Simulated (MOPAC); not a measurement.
**MNDOD run of AlNH3SF (SMILES [NH2][Al]([F])[SH])**

What is the adiabatic ionisation energy of AlNH3SF at MNDOD? 

The calculation is run with MOPAC 23.2.5.

8 further runs of the same task are left out: 1 that didn't finish, 7 set aside as unsound or not needed.

### 1 The structure to begin with

AlNH3SF has 7 atoms, charge 0, and is taken as a singlet. SMILES: `[NH2][Al]([F])[SH]`. All atoms were displaced at random from a relaxed shape. The run starts from this shape.

Bond lengths: N1–Al2 1.743 Å, Al2–F3 1.657 Å, Al2–S4 2.181 Å, N1–H5 0.995 Å, N1–H6 1.024 Å, S4–H7 1.345 Å. Angles: N1–Al2–F3 119.7°, N1–Al2–S4 121.9°, F3–Al2–S4 118.3°, Al2–N1–H5 124.5°, Al2–N1–H6 125.8°, Al2–S4–H7 92.2°, H5–N1–H6 109.7°.

### 2 A geometry optimisation at MNDOD

alfh3ns.mop

```
MNDOD BONDS GNORM=0.05 DISP CYCLES=300 PRECISE AUX(PRECISION=6) THREADS=1
AlFH3NS

N     -0.850644 1     0.829133 1     0.833811 1
Al     0.373796 1    -0.101563 1     0.012896 1
F      1.876775 1    -0.262585 1     0.692289 1
S     -0.032768 1    -1.142442 1    -1.860578 1
H     -0.719803 1     1.283407 1     1.709010 1
H     -1.814001 1     0.965167 1     0.514780 1
H      1.224210 1    -1.617007 1    -1.929408 1
```

Launch:

```sh
$ mopac alfh3ns.mop
```

alfh3ns.out:

```text
MOPAC v23.2.5
MNDOD CALCULATION RESULTS
[...]
 *  GNORM      - EXIT WHEN GRADIENT NORM DROPS BELOW 0.050
[...]
           Empirical Formula: H3 N Al F S  =     7 atoms
      MOLECULAR POINT GROUP   :   Cs
[...]
 CYCLE:     1 TIME:   0.008 TIME LEFT:  2.00D  GRAD.:   132.716 HEAT: -144.4199
[...]
 CYCLE:    32 TIME:   0.000 TIME LEFT:  2.00D  GRAD.:     0.044 HEAT: -152.7692
[...]
     SCF FIELD WAS ACHIEVED
[...]
                              SUM =       -152.76924 KCAL/MOL = FINAL HEAT OF FORMATION
          TOTAL ENERGY            =       -971.55522 EV
          ELECTRONIC ENERGY       =      -2152.80700 EV
          CORE-CORE REPULSION     =       1181.25178 EV
          COSMO AREA              =        118.02 SQUARE ANGSTROMS
          COSMO VOLUME            =        105.19 CUBIC ANGSTROMS
          GRADIENT NORM           =          0.04420          =       0.01670 PER ATOM
          IONIZATION POTENTIAL    =         10.416198 EV
          HOMO LUMO ENERGIES (EV) =        -10.416  0.787
          NO. OF FILLED LEVELS    =         12
          MOLECULAR WEIGHT        =         95.0703         POINT GROUP:  Cs
[...]
                             CARTESIAN COORDINATES
   1    N       -0.889601944     0.821770086     0.806633096
   2   Al        0.380130807    -0.141272182    -0.008823444
   3    F        1.945304735    -0.238677543     0.761027208
   4    S       -0.027982444    -1.098562429    -1.809463959
   5    H       -0.757440762     1.304413689     1.677152523
   6    H       -1.826670132     0.965307217     0.479289118
   7    H        1.062451521    -1.756525486    -2.235081323
           Empirical Formula: H3 N Al F S  =     7 atoms
      MOLECULAR POINT GROUP   :   Cs
[...]
              NET ATOMIC CHARGES AND DIPOLE CONTRIBUTIONS
  ATOM NO.   TYPE          CHARGE      No. of ELECS.   s-Pop       p-Pop       d-Pop
    1          N          -0.485949        5.4859     1.48873     3.99722
    2         Al           0.497525        2.5025     0.68215     1.37619     0.44414
    3          F          -0.317049        7.3170     1.81724     5.49981
    4          S          -0.081840        6.0818     1.66770     4.38928     0.02487
    5          H           0.165509        0.8345     0.83449
    6          H           0.163253        0.8367     0.83675
    7          H           0.058551        0.9414     0.94145
 DIPOLE           X         Y         Z       TOTAL
 POINT-CHG.    -1.702    -0.160    -1.271     2.130
 HYBRID         0.617     0.358     0.949     1.187
 SUM           -1.085     0.198    -0.322     1.149
[...]
 * JOB ENDED NORMALLY *
[...]
```

Wall time 0.14 s (1 thread of Arm Neoverse V1, shared host).

The path in brief:

```
step  energy from the first frame kept (eV)  largest force (eV/Å)
   0                                 0.0000                3.8935
   2                                -0.2841                0.9725
   4                                -0.3347                0.4170
   6                                -0.3471                0.1382
   8                                -0.3525                0.2676
  10                                -0.3579                0.0989
  12                                -0.3592                0.0787
  14                                -0.3600                0.0581
  16                                -0.3609                0.0646
  18                                -0.3617                0.0273
  20                                -0.3618                0.0156
  22                                -0.3619                0.0099
  24                                -0.3620                0.0090
  26                                -0.3620                0.0072
  28                                -0.3620                0.0052
  30                                -0.3621                0.0018
  31                                -0.3621                0.0013
```

After the run. Bond lengths: N1–Al2 1.790 Å, Al2–F3 1.747 Å, Al2–S4 2.080 Å, N1–H5 1.004 Å, N1–H6 1.003 Å, S4–H7 1.343 Å. Angles: N1–Al2–F3 117.7°, N1–Al2–S4 120.2°, F3–Al2–S4 122.1°, Al2–N1–H5 124.1°, Al2–N1–H6 126.2°, Al2–S4–H7 109.9°, H5–N1–H6 109.7°.

### 3 The doublet cation: a structure relaxation at MNDOD

alfh3ns.mop

```
MNDOD GNORM=0.05 CYCLES=300 CHARGE=1 DISP UHF AUX(PRECISION=9) THREADS=1
job AlFH3NS

N -0.889602 1 0.821770 1 0.806633 1
Al 0.380131 1 -0.141272 1 -0.008823 1
F 1.945305 1 -0.238678 1 0.761027 1
S -0.027982 1 -1.098562 1 -1.809464 1
H -0.757441 1 1.304414 1 1.677153 1
H -1.826670 1 0.965307 1 0.479289 1
H 1.062452 1 -1.756525 1 -2.235081 1
```

Launch:

```sh
$ mopac alfh3ns.mop
```

alfh3ns.out:

```text
MOPAC v23.2.5
MNDOD CALCULATION RESULTS
[...]
 *  GNORM      - EXIT WHEN GRADIENT NORM DROPS BELOW 0.050
[...]
           Empirical Formula: H3 N Al F S  =     7 atoms
      MOLECULAR POINT GROUP   :   Cs
[...]
 CYCLE:     1 TIME:   0.078 TIME LEFT:  2.00D  GRAD.:   116.045 HEAT:  81.99803
[...]
 CYCLE:    32 TIME:   0.008 TIME LEFT:  2.00D  GRAD.:     0.047 HEAT:  73.11154
[...]
     SCF FIELD WAS ACHIEVED
[...]
                              SUM =         73.11154 KCAL/MOL = FINAL HEAT OF FORMATION
          TOTAL ENERGY            =       -961.76029 EV
          ELECTRONIC ENERGY       =      -2126.73689 EV
          CORE-CORE REPULSION     =       1164.97660 EV
          COSMO AREA              =        119.61 SQUARE ANGSTROMS
          COSMO VOLUME            =        107.66 CUBIC ANGSTROMS
          GRADIENT NORM           =          0.04729          =       0.01787 PER ATOM
          IONIZATION POTENTIAL    =         16.041797 EV
          ALPHA SOMO LUMO (EV)    =        -16.111 -5.268
          BETA  SOMO LUMO (EV)    =        -16.042 -9.086
          NO. OF ALPHA ELECTRONS  =         12
          NO. OF BETA  ELECTRONS  =         11
          MOLECULAR WEIGHT        =         95.0703         POINT GROUP:  Cs
[...]
                             CARTESIAN COORDINATES
   1    N       -0.959889133     0.821763923     0.764495951
   2   Al        0.424815781    -0.060400863     0.150928697
   3    F        2.035535535    -0.323905258     0.679655761
   4    S       -0.049789890    -1.104853040    -1.833314543
   5    H       -0.932348445     1.345398235     1.630938640
   6    H       -1.877372960     0.903269731     0.356009405
   7    H        1.050134547    -1.748371242    -2.247261523
           Empirical Formula: H3 N Al F S  =     7 atoms
      MOLECULAR POINT GROUP   :   Cs
[...]
              NET ATOMIC CHARGES AND DIPOLE CONTRIBUTIONS
  ATOM NO.   TYPE          CHARGE      No. of ELECS.   s-Pop       p-Pop       d-Pop
    1          N          -0.455981        5.4560     1.48475     3.97123
    2         Al           0.634499        2.3655     0.65386     1.31487     0.39677
    3          F          -0.251049        7.2510     1.81293     5.43812
    4          S           0.635116        5.3649     1.71717     3.62193     0.02578
    5          H           0.215354        0.7846     0.78465
    6          H           0.203415        0.7966     0.79658
    7          H           0.018645        0.9814     0.98135
 DIPOLE           X         Y         Z       TOTAL
 POINT-CHG.    -3.597    -1.270    -4.209     5.681
 HYBRID         0.819     0.116     0.660     1.058
 SUM           -2.779    -1.154    -3.549     4.653
[...]
                    (S**2)  =    0.761720
[...]
 * JOB ENDED NORMALLY *
[...]
```

Run time: 0.22 s. Hardware: 1 thread of Arm Neoverse V1, shared host.

Steps, from the record of the run:

| step | energy from the first frame kept (eV) | largest force (eV/Å) |
| --- | --- | --- |
| 0 | 0.0000 | 4.0645 |
| 2 | -0.2729 | 1.9654 |
| 4 | -0.3404 | 0.4875 |
| 6 | -0.3565 | 0.2610 |
| 8 | -0.3720 | 0.1538 |
| 10 | -0.3790 | 0.2165 |
| 12 | -0.3830 | 0.0619 |
| 14 | -0.3835 | 0.0738 |
| 16 | -0.3842 | 0.0415 |
| 18 | -0.3849 | 0.0606 |
| 20 | -0.3851 | 0.0183 |
| 22 | -0.3853 | 0.0045 |
| 24 | -0.3853 | 0.0038 |
| 26 | -0.3853 | 0.0017 |
| 28 | -0.3853 | 0.0028 |
| 30 | -0.3854 | 0.0016 |
| 31 | -0.3854 | 0.0011 |

After the run. Bond lengths: N1–Al2 1.753 Å, Al2–F3 1.716 Å, Al2–S4 2.292 Å, N1–H5 1.013 Å, N1–H6 1.008 Å, S4–H7 1.340 Å. Angles: N1–Al2–F3 135.3°, N1–Al2–S4 111.6°, F3–Al2–S4 113.0°, Al2–N1–H5 122.6°, Al2–N1–H6 128.2°, Al2–S4–H7 108.4°, H5–N1–H6 109.3°.

### 4 Outcome

At MNDOD:

```
                                                               quantity            value
                                  run 1, MNDOD: total energy at the end     -35.70400 Eh
                                            run 1, MNDOD: dipole moment           1.15 D
                                              run 1, MNDOD: HOMO energy        -10.42 eV
                                              run 1, MNDOD: LUMO energy          0.79 eV
                                            run 1, MNDOD: HOMO–LUMO gap         11.20 eV
                                        run 1, MNDOD: heat of formation  -152.8 kcal/mol
                                doublet cation: total energy at the end     -35.34404 Eh
                             doublet cation: HOMO energy (over α and β)        -16.04 eV
                             doublet cation: LUMO energy (over α and β)         -9.09 eV
                                      doublet cation: heat of formation    73.1 kcal/mol
                                                   doublet cation: ⟨S²⟩            0.762
adiabatic ionisation energy (to the doublet cation, no zero-point term)         9.795 eV
```

**Reading.** The adiabatic ionisation energy (to the doublet cation, no zero-point term) is 9.80 eV (226 kcal/mol). The optimisation (run 1, MNDOD) took 31 steps and changed the energy by -0.362 eV. The optimisation (doublet cation) took 31 steps and changed the energy by -0.385 eV.
